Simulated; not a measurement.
# TlPO3: one candidate structure, part 2 of 4

Where does TlPO3 go from the start given, cubic perovskite type (Pm-3m, No. 221)?

DFT PBE, scalar-relativistic, plane waves, PAW. Earlier steps stand in the parts before.

## 3. Coarse relaxation

input.yaml

```yaml
crystal:
  lattice:
    - [4.0283198524, 0.0, 0.0]
    - [0.0, 4.0283198524, 0.0]
    - [0.0, 0.0, 4.0283198524]
  atoms:
    - { symbol: Tl, position: [0.0, 0.0, 0.0] }
    - { symbol: P, position: [0.5, 0.5, 0.5] }
    - { symbol: O, position: [0.0, 0.5, 0.5] }
    - { symbol: O, position: [0.5, 0.0, 0.5] }
    - { symbol: O, position: [0.5, 0.5, 0.0] }
basis:
  ecutwfc: 420
kpoints:
  mp_grid: { grid: [4, 4, 4] }
hamiltonian:
  xc: pbe
scf:
  occupations: { method: gaussian, width: 0.1 }
  lower_state_search: "off"
output:
  forces: true
  stress: true
  eigenvalues: true
relax:
  adjacent_minimum: "off"
  f_tol: 0.04
  max_steps: 70
  cell: { stress_tol: 0.4 }
```

Run with:

```sh
> dft run input.yaml --threads 1 --pin off --max-ram 2560MiB --backend cpu --events-out ev --progress --plain --runs-dir out
```

The log of the run:

```text
Warning: RAYON_NUM_THREADS=1 ignored (pool sized by the plan → 1); use --threads N
Engine: dft, aarch64-unknown-linux-gnu
Pseudopotentials: kind: paw
Pseudopotential: Tl, paw, valence charge 13, recommended cutoff 420 eV (normal), Tl.paw
Pseudopotential: P, paw, valence charge 5, recommended cutoff 420 eV (normal), P.paw
Pseudopotential: O, paw, valence charge 6, recommended cutoff 420 eV (normal), O.paw
Functional definition: PBE
  parameter kappa = 0.804
  parameter beta = 0.06672455060314922
  exchange = pbe_x(kappa = kappa, mu = beta*pi^2/3)
  correlation = pbe_c(beta = beta)
Crystal: 5 atoms, lattice volume = 65.369 Å³
Basis set: ecut = 420 eV, 1309 PW (Γ), exchange–correlation on 54×54×54 points (8 copies of the dense FFT grid, shifted against one another)
Bands: 23, of which v1, the nominal top of the filled ones, is band 18 counted from 1 (17 counted from 0)
Symmetry: 48 space group operations
Space group: Pm-3m (ITA 221), of the structure as read, at distance tolerance 4.0e-5 Å
k-points: 10 of 64
Non-local potential: Tl, projectors of the file, l = 0: 2, l = 1: 2, l = 2: 2, l = 3: 1
Non-local potential: P, projectors of the file, l = 0: 2, l = 1: 2, l = 2: 2
Non-local potential: O, projectors of the file, l = 0: 2, l = 1: 2, l = 2: 1
PAW form: soft (Blöchl's): semilocal exchange-correlation on the pseudo side does not see the compensation charge
PAW one-centre angular grid: Tl, 590 points (default); XC on 64 Gauss nodes
PAW one-centre angular grid: P, 110 points (default); XC on 64 Gauss nodes
PAW one-centre angular grid: O, 110 points (default); XC on 64 Gauss nodes
Initial density: superposition of atomic densities (neutral atoms: chi_scale 0, normalization atom), corrected by the library's trained network
Initial wavefunctions: pseudopotential atomic-orbital guess
Functional: x = pbe(κ = 0.804, μ = 0.2195149727645171), c = pbe(β = 0.06672455060314922)
SCF iter   1: F=—  HF=-13897.628076 eV  |F-HF|=—  |Δ(HF+E_count)|=         —  Δρ=5.81e-3  dr2=1.34e-2  ethr=1.77e-3  ⟨swp⟩=6.5  Hψ=1098  notcnv=0
preconditioner: auto → Kerker (q_TF=auto, 2.470 Å⁻¹)  [metal: Δε(μ)=0.062 eV  Ē_g=12.374 eV  σ=0.100 eV  W_gap=0.33  n_scr=18 (ndim 8)  ℏωp=27.6 eV  f_vac=0.000  D(μ)=5.34/eV (n_scr^D=80)]
SCF iter   2: F=—  HF=-13897.625909 eV  |F-HF|=—  |Δ(HF+E_count)|=   2.17e-3  Δρ=2.73e-3  dr2=3.85e-3  ethr=3.72e-5  ⟨swp⟩=2.5  Hψ=425  notcnv=0
SCF iter   3: F=—  HF=-13897.625119 eV  |F-HF|=—  |Δ(HF+E_count)|=   7.90e-4  Δρ=3.89e-4  dr2=2.11e-4  ethr=1.07e-5  ⟨swp⟩=2.5  Hψ=399  notcnv=0
SCF iter   4: F=—  HF=-13897.625076 eV  |F-HF|=—  |Δ(HF+E_count)|=   4.24e-5  Δρ=1.28e-4  dr2=3.75e-6  ethr=5.87e-7  ⟨swp⟩=2.3  Hψ=378  notcnv=0
SCF iter   5: F=—  HF=-13897.625254 eV  |F-HF|=—  |Δ(HF+E_count)|=   1.78e-4  Δρ=2.26e-5  dr2=5.83e-7  ethr=1.04e-8  ⟨swp⟩=2.4  Hψ=413  notcnv=0
SCF iter   6: F=-13897.625255 eV  HF=-13897.625255 eV  |F-HF|=1.90e-8  |Δ(HF+E_count)|=   9.96e-8  Δρ=8.43e-6  dr2=5.88e-8  ethr=2.78e-10  ⟨swp⟩=8.6  Hψ=1145  notcnv=0
SCF 1 converged in 6 iterations: F = -13897.625255 eV  dr2 = 5.88e-8
relax step   1: F+E_penalty+E_count = -13897.62525461 eV  Δ(F+E_penalty+E_count) = +0.000e0 eV  max|allowed force component| = 6.321e-29 eV/Å  Δτ_max = 0.0000 Å  P = -18.417 GPa  Ω = 65.369 Å³  (6 SCF iters, dr2 threshold 1.00e-7 eV, accepted)
Crystal: 5 atoms, lattice volume = 57.801 Å³
Basis set: ecut = 420 eV, 1141 PW (Γ), exchange–correlation on 54×54×54 points (8 copies of the dense FFT grid, shifted against one another)
Initial density: handed on by an earlier stage of this run
Initial wavefunctions: those handed on with the density
iter 1 solved again at ethr=3.47e-4 eV; its pass at ethr=3.10e-3 eV (dr2=1.25e-1 eV) is discarded
SCF iter   1: F=—  HF=-13898.330624 eV  |F-HF|=—  |Δ(HF+E_count)|=         —  Δρ=1.25e-2  dr2=1.23e-1  ethr=3.47e-4  ⟨swp⟩=1.7  Hψ=1376  notcnv=0
preconditioner: auto → Kerker (q_TF=auto, 2.521 Å⁻¹)  [metal: Δε(μ)=0.032 eV  Ē_g=13.504 eV  σ=0.100 eV  W_gap=0.18  n_scr=18 (ndim 8)  ℏωp=29.3 eV  f_vac=0.000  D(μ)=5.12/eV (n_scr^D=80)]
SCF iter   2: F=—  HF=-13898.306005 eV  |F-HF|=—  |Δ(HF+E_count)|=   2.46e-2  Δρ=6.18e-3  dr2=3.81e-2  ethr=3.42e-4  ⟨swp⟩=2.3  Hψ=331  notcnv=0
SCF iter   3: F=—  HF=-13898.296993 eV  |F-HF|=—  |Δ(HF+E_count)|=   9.01e-3  Δρ=1.38e-3  dr2=1.89e-3  ethr=1.06e-4  ⟨swp⟩=2.5  Hψ=359  notcnv=0
SCF iter   4: F=—  HF=-13898.296673 eV  |F-HF|=—  |Δ(HF+E_count)|=   3.20e-4  Δρ=2.86e-4  dr2=6.10e-5  ethr=5.26e-6  ⟨swp⟩=2.7  Hψ=397  notcnv=0
SCF iter   5: F=—  HF=-13898.296838 eV  |F-HF|=—  |Δ(HF+E_count)|=   1.65e-4  Δρ=7.59e-5  dr2=2.90e-6  ethr=1.69e-7  ⟨swp⟩=2.1  Hψ=380  notcnv=0
SCF iter   6: F=-13898.296837 eV  HF=-13898.296837 eV  |F-HF|=1.60e-7  |Δ(HF+E_count)|=   4.19e-7  Δρ=1.75e-5  dr2=1.93e-7  ethr=1.39e-9  ⟨swp⟩=8.4  Hψ=1150  notcnv=0
SCF 2 converged in 6 iterations: F = -13898.296837 eV  dr2 = 1.93e-7
relax step   2: F+E_penalty+E_count = -13898.29683729 eV  Δ(F+E_penalty+E_count) = -6.716e-1 eV  max|allowed force component| = 3.160e-30 eV/Å  Δτ_max = 0.0000 Å  P = -7.436 GPa  Ω = 57.801 Å³  energy of the carried Pulay correction = +2.991e-2 eV  (6 SCF iters, dr2 threshold 5.00e-7 eV, accepted)
Crystal: 5 atoms, lattice volume = 53.608 Å³
Basis set: ecut = 420 eV, 1021 PW (Γ), exchange–correlation on 54×54×54 points (8 copies of the dense FFT grid, shifted against one another)
iter 1 solved again at ethr=1.50e-4 eV; its pass at ethr=3.10e-3 eV (dr2=5.39e-2 eV) is discarded
SCF iter   1: F=—  HF=-13898.395307 eV  |F-HF|=—  |Δ(HF+E_count)|=         —  Δρ=8.87e-3  dr2=5.39e-2  ethr=1.50e-4  ⟨swp⟩=1.3  Hψ=1356  notcnv=0
preconditioner: auto → Kerker (q_TF=auto, 2.553 Å⁻¹)  [metal: Δε(μ)=0.055 eV  Ē_g=14.161 eV  σ=0.100 eV  W_gap=0.29  n_scr=18 (ndim 8)  ℏωp=30.4 eV  f_vac=0.000  D(μ)=4.39/eV (n_scr^D=56)]
SCF iter   2: F=—  HF=-13898.384234 eV  |F-HF|=—  |Δ(HF+E_count)|=   1.11e-2  Δρ=4.47e-3  dr2=1.68e-2  ethr=1.50e-4  ⟨swp⟩=2.1  Hψ=295  notcnv=0
SCF iter   3: F=—  HF=-13898.380265 eV  |F-HF|=—  |Δ(HF+E_count)|=   3.97e-3  Δρ=1.11e-3  dr2=1.21e-3  ethr=4.68e-5  ⟨swp⟩=2.7  Hψ=394  notcnv=0
SCF iter   4: F=—  HF=-13898.380013 eV  |F-HF|=—  |Δ(HF+E_count)|=   2.53e-4  Δρ=1.86e-4  dr2=1.71e-5  ethr=3.37e-6  ⟨swp⟩=2.4  Hψ=374  notcnv=0
SCF iter   5: F=—  HF=-13898.380110 eV  |F-HF|=—  |Δ(HF+E_count)|=   9.72e-5  Δρ=2.84e-5  dr2=3.82e-7  ethr=4.76e-8  ⟨swp⟩=2.4  Hψ=394  notcnv=0
SCF iter   6: F=-13898.380110 eV  HF=-13898.380110 eV  |F-HF|=1.68e-9  |Δ(HF+E_count)|=   1.19e-8  Δρ=5.13e-6  dr2=9.15e-9  ethr=1.06e-9  ⟨swp⟩=4.9  Hψ=1174  notcnv=0
SCF 3 converged in 6 iterations: F = -13898.380110 eV  dr2 = 9.15e-9
relax step   3: F+E_penalty+E_count = -13898.38010991 eV  Δ(F+E_penalty+E_count) = -8.327e-2 eV  max|allowed force component| = 5.648e-29 eV/Å  Δτ_max = 0.0000 Å  P = +3.197 GPa  Ω = 53.608 Å³  energy of the carried Pulay correction = +4.813e-2 eV  (6 SCF iters, dr2 threshold 5.00e-7 eV, accepted)
Crystal: 5 atoms, lattice volume = 54.715 Å³
Basis set: ecut = 420 eV, 1045 PW (Γ), exchange–correlation on 54×54×54 points (8 copies of the dense FFT grid, shifted against one another)
iter 1 solved again at ethr=1.29e-5 eV; its pass at ethr=3.10e-3 eV (dr2=4.66e-3 eV) is discarded
SCF iter   1: F=—  HF=-13898.386958 eV  |F-HF|=—  |Δ(HF+E_count)|=         —  Δρ=2.55e-3  dr2=4.66e-3  ethr=1.29e-5  ⟨swp⟩=2.0  Hψ=1246  notcnv=0
preconditioner: auto → Kerker (q_TF=auto, 2.544 Å⁻¹)  [metal: Δε(μ)=0.067 eV  Ē_g=13.867 eV  σ=0.100 eV  W_gap=0.37  n_scr=18 (ndim 8)  ℏωp=30.1 eV  f_vac=0.000  D(μ)=5.13/eV (n_scr^D=80)]
SCF iter   2: F=—  HF=-13898.386032 eV  |F-HF|=—  |Δ(HF+E_count)|=   9.26e-4  Δρ=1.27e-3  dr2=1.37e-3  ethr=1.29e-5  ⟨swp⟩=1.8  Hψ=295  notcnv=0
SCF iter   3: F=—  HF=-13898.385737 eV  |F-HF|=—  |Δ(HF+E_count)|=   2.94e-4  Δρ=3.20e-4  dr2=9.53e-5  ethr=3.81e-6  ⟨swp⟩=2.6  Hψ=387  notcnv=0
SCF iter   4: F=—  HF=-13898.385847 eV  |F-HF|=—  |Δ(HF+E_count)|=   1.10e-4  Δρ=5.28e-5  dr2=1.54e-6  ethr=2.65e-7  ⟨swp⟩=2.6  Hψ=379  notcnv=0
iter 5 did not close the SCF: its close was put off for the readings that it lacked (scf_convergence_deferred on its scf_iter line)
SCF iter   5: F=-13898.385847 eV  HF=-13898.385847 eV  |F-HF|=1.04e-8  |Δ(HF+E_count)|=   1.62e-7  Δρ=8.74e-6  dr2=3.12e-8  ethr=4.28e-9  ⟨swp⟩=2.3  Hψ=386  notcnv=0
SCF iter   6: F=-13898.385847 eV  HF=-13898.385847 eV  |F-HF|=4.91e-11  |Δ(HF+E_count)|=   5.04e-9  Δρ=1.33e-6  dr2=6.10e-10  ethr=8.68e-11  ⟨swp⟩=5.1  Hψ=1031  notcnv=0
SCF 4 converged in 6 iterations: F = -13898.385847 eV  dr2 = 6.10e-10
relax step   4: F+E_penalty+E_count = -13898.38584723 eV  Δ(F+E_penalty+E_count) = -5.737e-3 eV  max|allowed force component| = 4.273e-30 eV/Å  Δτ_max = 0.0000 Å  P = -0.051 GPa  Ω = 54.715 Å³  energy of the carried Pulay correction = +4.319e-2 eV  (6 SCF iters, dr2 threshold 5.00e-7 eV, accepted)
Initial wavefunctions: pseudopotential atomic-orbital guess (no wavefunctions were taken with the density)
iter 1 solved again at ethr=2.14e-7 eV; its pass at ethr=3.10e-3 eV (dr2=7.72e-5 eV) is discarded
SCF iter   1: F=—  HF=-13898.367218 eV  |F-HF|=—  |Δ(HF+E_count)|=         —  Δρ=8.87e-4  dr2=5.71e-5  ethr=2.14e-7  ⟨swp⟩=3.5  Hψ=1807  notcnv=0
preconditioner: auto → Kerker (q_TF=auto, 2.544 Å⁻¹)  [metal: Δε(μ)=0.063 eV  Ē_g=13.889 eV  σ=0.100 eV  W_gap=0.35  n_scr=18 (ndim 8)  ℏωp=30.1 eV  f_vac=0.000  D(μ)=5.03/eV (n_scr^D=80)]
SCF iter   2: F=—  HF=-13898.367416 eV  |F-HF|=—  |Δ(HF+E_count)|=   1.97e-4  Δρ=4.43e-4  dr2=1.30e-5  ethr=1.58e-7  ⟨swp⟩=2.5  Hψ=387  notcnv=0
SCF iter   3: F=—  HF=-13898.367452 eV  |F-HF|=—  |Δ(HF+E_count)|=   3.65e-5  Δρ=7.11e-5  dr2=7.69e-7  ethr=3.62e-8  ⟨swp⟩=2.0  Hψ=424  notcnv=0
SCF iter   4: F=—  HF=-13898.367452 eV  |F-HF|=—  |Δ(HF+E_count)|=   3.37e-7  Δρ=3.80e-6  dr2=7.33e-9  ethr=2.14e-9  ⟨swp⟩=2.3  Hψ=358  notcnv=0
iter 5 did not close the SCF: its close was put off for the readings that it lacked (scf_convergence_deferred on its scf_iter line)
SCF iter   5: F=-13898.367452 eV  HF=-13898.367452 eV  |F-HF|=7.37e-10  |Δ(HF+E_count)|=  9.44e-10  Δρ=9.96e-7  dr2=1.10e-9  ethr=2.03e-11  ⟨swp⟩=2.2  Hψ=372  notcnv=0
SCF iter   6: F=-13898.367452 eV  HF=-13898.367452 eV  |F-HF|=1.09e-11  |Δ(HF+E_count)|=  1.55e-10  Δρ=1.90e-7  dr2=1.34e-11  ethr=3.05e-12  ⟨swp⟩=4.6  Hψ=1036  notcnv=0
SCF 5 converged in 6 iterations: F = -13898.367452 eV  dr2 = 1.34e-11
relax step   5: F+E_penalty+E_count = -13898.36745206 eV  Δ(F+E_penalty+E_count) = +1.840e-2 eV  max|allowed force component| = 5.108e-30 eV/Å  Δτ_max = 0.0000 Å  P = -0.678 GPa  Ω = 54.715 Å³  stress off target by 6.78e-1 GPa  SCF on the basis re-selected at this cell (its energy is not comparable with the rows above)  (6 SCF iters)
basis re-selected at this cell: Δ(F+E_penalty+E_count) = +1.840e-2 eV, ΔP = -0.626 GPa vs the last step (what re-selecting the basis moved, of the pressure what is left beyond the Pulay correction that the steps carried, after the strain that the cell walked since its last selection, with what the two solves' SCF thresholds leave and, on support functions, any second-order correction that the steps lacked; it is no measure of the basis error at this ecutwfc). This SCF's stress stands 6.78e-1 GPa from its target on what of the cell is left free (relax.cell.stress_tol is 4.00e-1 GPa) and its largest allowed force component is 5.11e-30 eV/Å (relax.f_tol is 4.00e-2 eV/Å): not within both, so this SCF does not close the relaxation
Crystal: 5 atoms, lattice volume = 54.480 Å³
iter 1 solved again at ethr=5.65e-7 eV; its pass at ethr=3.10e-3 eV (dr2=2.03e-4 eV) is discarded
SCF iter   1: F=—  HF=-13898.368985 eV  |F-HF|=—  |Δ(HF+E_count)|=         —  Δρ=5.35e-4  dr2=1.97e-4  ethr=5.65e-7  ⟨swp⟩=2.0  Hψ=1108  notcnv=0
preconditioner: auto → Kerker (q_TF=auto, 2.546 Å⁻¹)  [metal: Δε(μ)=0.064 eV  Ē_g=13.933 eV  σ=0.100 eV  W_gap=0.34  n_scr=18 (ndim 8)  ℏωp=30.2 eV  f_vac=0.000  D(μ)=4.96/eV (n_scr^D=56)]
SCF iter   2: F=—  HF=-13898.369062 eV  |F-HF|=—  |Δ(HF+E_count)|=   7.69e-5  Δρ=2.66e-4  dr2=5.98e-5  ethr=5.47e-7  ⟨swp⟩=1.7  Hψ=299  notcnv=0
SCF iter   3: F=—  HF=-13898.369049 eV  |F-HF|=—  |Δ(HF+E_count)|=   1.31e-5  Δρ=6.56e-5  dr2=4.08e-6  ethr=1.66e-7  ⟨swp⟩=2.9  Hψ=401  notcnv=0
iter 4 did not close the SCF: its close was put off for the readings that it lacked (scf_convergence_deferred on its scf_iter line)
SCF iter   4: F=-13898.369048 eV  HF=-13898.369048 eV  |F-HF|=2.20e-8  |Δ(HF+E_count)|=   7.07e-7  Δρ=1.09e-5  dr2=6.42e-8  ethr=1.13e-8  ⟨swp⟩=2.7  Hψ=386  notcnv=0
iter 5 did not close the SCF: its close was put off for the readings that it lacked (scf_convergence_deferred on its scf_iter line)
SCF iter   5: F=-13898.369048 eV  HF=-13898.369048 eV  |F-HF|=9.31e-10  |Δ(HF+E_count)|=   5.43e-9  Δρ=1.95e-6  dr2=1.89e-9  ethr=1.78e-10  ⟨swp⟩=2.1  Hψ=372  notcnv=0
SCF iter   6: F=-13898.369048 eV  HF=-13898.369048 eV  |F-HF|=1.09e-11  |Δ(HF+E_count)|=  2.49e-10  Δρ=2.83e-7  dr2=2.51e-11  ethr=5.25e-12  ⟨swp⟩=3.5  Hψ=914  notcnv=0
SCF 6 converged in 6 iterations: F = -13898.369048 eV  dr2 = 2.51e-11
relax step   6: F+E_penalty+E_count = -13898.36904784 eV  Δ(F+E_penalty+E_count) = -1.596e-3 eV  max|allowed force component| = 5.611e-30 eV/Å  Δτ_max = 0.0000 Å  P = -0.000 GPa  Ω = 54.480 Å³  energy of the carried Pulay correction = +1.096e-3 eV  (6 SCF iters, dr2 threshold 5.00e-7 eV, accepted)
iter 1 solved again at ethr=6.79e-8 eV; its pass at ethr=3.10e-3 eV (dr2=2.44e-5 eV) is discarded
SCF iter   1: F=—  HF=-13898.368670 eV  |F-HF|=—  |Δ(HF+E_count)|=         —  Δρ=1.03e-5  dr2=8.27e-9  ethr=6.79e-8  ⟨swp⟩=3.9  Hψ=1846  notcnv=0
preconditioner: auto → Kerker (q_TF=auto, 2.546 Å⁻¹)  [metal: Δε(μ)=0.064 eV  Ē_g=13.929 eV  σ=0.100 eV  W_gap=0.35  n_scr=18 (ndim 8)  ℏωp=30.2 eV  f_vac=0.000  D(μ)=4.98/eV (n_scr^D=80)]
SCF iter   2: F=—  HF=-13898.368780 eV  |F-HF|=—  |Δ(HF+E_count)|=   1.11e-4  Δρ=5.47e-6  dr2=1.97e-9  ethr=8.89e-12  ⟨swp⟩=6.6  Hψ=1414  notcnv=0
iter 3 did not close the SCF: its close was put off for the readings that it lacked (scf_convergence_deferred on its scf_iter line)
SCF iter   3: F=-13898.368780 eV  HF=-13898.368780 eV  |F-HF|=8.91e-11  |Δ(HF+E_count)|=   5.85e-9  Δρ=9.51e-7  dr2=1.64e-10  ethr=5.47e-12  ⟨swp⟩=2.0  Hψ=411  notcnv=0
iter 4 did not close the SCF: its close was put off for the readings that it lacked (scf_convergence_deferred on its scf_iter line)
SCF iter   4: F=-13898.368780 eV  HF=-13898.368780 eV  |F-HF|=3.64e-12  |Δ(HF+E_count)|=  1.56e-10  Δρ=1.83e-7  dr2=6.04e-12  ethr=1.00e-12  ⟨swp⟩=1.3  Hψ=260  notcnv=0
iter 5 did not close the SCF: its close was put off for the readings that it lacked (scf_convergence_deferred on its scf_iter line)
SCF iter   5: F=-13898.368780 eV  HF=-13898.368780 eV  |F-HF|=0.00e0  |Δ(HF+E_count)|=  3.64e-12  Δρ=3.36e-8  dr2=6.78e-13  ethr=1.00e-12  ⟨swp⟩=1.0  Hψ=230  notcnv=0
iter 6 did not close the SCF: its close was put off for the readings that it lacked (scf_convergence_deferred on its scf_iter line)
SCF iter   6: F=-13898.368780 eV  HF=-13898.368780 eV  |F-HF|=1.82e-12  |Δ(HF+E_count)|=    0.00e0  Δρ=8.06e-9  dr2=3.65e-14  ethr=1.00e-12  ⟨swp⟩=1.0  Hψ=230  notcnv=0
SCF iter   7: F=-13898.368780 eV  HF=-13898.368780 eV  |F-HF|=9.09e-12  |Δ(HF+E_count)|=  1.82e-12  Δρ=1.44e-9  dr2=1.14e-15  ethr=1.00e-12  ⟨swp⟩=1.4  Hψ=537  notcnv=0
SCF 7 converged in 7 iterations: F = -13898.368780 eV  dr2 = 1.14e-15
relax step   7: F+E_penalty+E_count = -13898.36878047 eV  Δ(F+E_penalty+E_count) = +2.674e-4 eV  max|allowed force component| = 3.703e-30 eV/Å  Δτ_max = 0.0000 Å  P = -0.021 GPa  Ω = 54.480 Å³  stress off target by 2.14e-2 GPa  SCF on the basis re-selected at this cell (its energy is not comparable with the rows above)  (7 SCF iters)
basis re-selected at this cell: Δ(F+E_penalty+E_count) = +2.674e-4 eV, ΔP = -0.021 GPa vs the last step (what re-selecting the basis moved, of the pressure what is left beyond the Pulay correction that the steps carried, after the strain that the cell walked since its last selection, with what the two solves' SCF thresholds leave and, on support functions, any second-order correction that the steps lacked; it is no measure of the basis error at this ecutwfc). This SCF's stress stands 2.14e-2 GPa from its target on what of the cell is left free (relax.cell.stress_tol is 4.00e-1 GPa) and its largest allowed force component is 3.70e-30 eV/Å (relax.f_tol is 4.00e-2 eV/Å): within both
SCF converged after 7 iterations
Free energy (F): -13898.368780 eV
Harris-Foulkes:  -13898.368780 eV  (|F-HF|=9.09e-12)
Internal energy: -13898.343894 eV  (E = F + TS)
E sigma→0 (E₀):  -13898.356337 eV
Entropy (-TS):   -0.024887 eV (-4.977 meV/atom)
Fermi energy:    11.789224 eV
--- Per-component energies (eV) ---
  E_band       = 99.407033
  E_kinetic    = 932.686898
  E_local      = -1523.774049  (includes V_loc(G=0)·N_el)
  E_nonlocal   = 493.572139
  E_hartree    = 535.642134
  E_xc         = -513.845975
  E_vxc        = -486.197457  (∫ρ·V_xc dr)
  E_paw        = -11207.725694  (= ΣΔE_a)
  E_vpaw       = -388.172093  (= ΣTr[D̂ρ^β])
  E_aug_tail   = 0.007328  (compensation charges beyond the density's cutoff)
  E_ewald      = -2614.906675
  E_smearing   = -0.024887  (= −TS)
  E_closure    = -0.000000  (closes the sum)
  Σ components = -13898.368780   (vs F -13898.368780, Δ=0.00e0)
--- Forces (eV/Å), atoms counted from 1 ---
  atom   1  Tl    -0.00000000     0.00000000    -0.00000000
  atom   2  P     -0.00000000    -0.00000000    -0.00000000
  atom   3  O     -0.00000000    -0.00000000    -0.00000000
  atom   4  O     -0.00000000     0.00000000    -0.00000000
  atom   5  O      0.00000000     0.00000000    -0.00000000
  max |Σ_I F_I| component: 5.11e-30 eV/Å
--- Stress (GPa, compression-positive) ---
       -0.021373      -0.000000       0.000000
       -0.000000      -0.021373       0.000000
        0.000000       0.000000      -0.021373
  P = ⅓ Tr σ = -0.0214 GPa (-0.214 kbar)
--- Band table (eV; the first three rows and the last of 10) ---
  k-point 0: bands = ["-10.0729", "-6.6685", "-6.6685", "1.4346", "1.4346", "1.5163", "1.5163", "1.5163", "2.4791", "2.4791", "2.4791", "6.3585", "8.1198", "8.5840", "8.5840", "8.5840", "8.7442", "8.7442", "8.7442", "20.8921", "20.8921", "20.8921", "21.0433"]
  k-point 1: bands = ["-9.7383", "-7.1436", "-6.6311", "1.2155", "1.2155", "1.2926", "1.5129", "1.5237", "2.0764", "2.9488", "2.9488", "5.9208", "8.1220", "8.1220", "8.4606", "8.7903", "8.9126", "8.9126", "10.9941", "18.1355", "19.1129", "19.9618", "19.9618"]
  k-point 2: bands = ["-9.2054", "-7.8234", "-6.5929", "1.0159", "1.0159", "1.1532", "1.5311", "1.6181", "1.9852", "3.3665", "3.3665", "4.8420", "7.5770", "7.5770", "8.8345", "9.1514", "9.1514", "11.7498", "11.9005", "15.6655", "16.4350", "19.4978", "19.4978"]
  k-point 9: bands = ["-7.6636", "-7.6636", "-7.6636", "-2.9476", "1.6453", "1.6453", "1.6453", "1.6669", "1.6669", "5.2099", "5.2099", "5.2099", "7.0160", "7.0160", "8.5558", "9.9742", "9.9742", "9.9742", "14.2104", "14.2104", "14.2104", "17.0581", "19.7231"]
--- Relaxed structure (5 steps of the walk, 5 accepted, 2 SCFs on fresh bases) ---
  F+E_penalty+E_count = -13898.36878047 eV   max|allowed force component| = 3.703e-30 eV/Å   (the final SCF, on the basis selected at the relaxed cell)
  cell:  # Å, volume = 54.4799 Å³
    - [3.7909260974898107, 3.22593265684862e-33, -1.4123486258839729e-33]
    - [2.712351338345357e-33, 3.7909260974898102, 2.5679065925163143e-34]
    - [-1.4765462906968807e-33, 2.5679065925163143e-34, 3.7909260974898107]
  atoms:
    - { symbol: Tl, position: [-3.008827392257368e-33, 5.8136664867354636e-33, -5.099707444504315e-34] }
    - { symbol: P, position: [0.5, 0.5, 0.5] }
    - { symbol: O, position: [2.6008507966973696e-33, 0.5, 0.5] }
    - { symbol: O, position: [0.5, -2.4733581105847975e-33, 0.5] }
    - { symbol: O, position: [0.5, 0.5, 1.2749268611261134e-34] }
```

It took 8 s on 1 thread of Arm Neoverse V2, shared host; peak memory 0.31 GiB.

Relaxation path:

| step | E - E(step 1) (eV/cell) | largest force component (eV/Å) | pressure (GPa) | volume (Å³) |
| --- | --- | --- | --- | --- |
| 1 | 0.0000 | 0.0000 | -18.42 | 65.37 |
| 2 | -0.6716 | 0.0000 | -7.44 | 57.80 |
| 3 | -0.7549 | 0.0000 | 3.20 | 53.61 |
| 4 | -0.7606 | 0.0000 | -0.05 | 54.72 |
| 5 | -0.7422 | 0.0000 | -0.68 | 54.72 |
| 6 | -0.7438 | 0.0000 | 0.00 | 54.48 |
| 7 | -0.7435 | 0.0000 | -0.02 | 54.48 |

Step 1 is the start. Steps 5, 7 each repeat the geometry before them on a plane-wave basis chosen anew, so the energy can jump there without any move.

|  | before | after | change |
| --- | --- | --- | --- |
| a (Å) | 4.028 | 3.791 | -5.9 % |
| b (Å) | 4.028 | 3.791 | -5.9 % |
| c (Å) | 4.028 | 3.791 | -5.9 % |
| volume (Å³/atom) | 13.07 | 10.90 | -16.7 % |
| shortest distance (Å) | 2.014 | 1.895 | -5.9 % |
| space group (0.01 Å) | Pm-3m | Pm-3m | same |

The run keeps the 48 symmetry operations of the start, so it could not have lowered the symmetry.

(Part 2 of 4 ends here.)
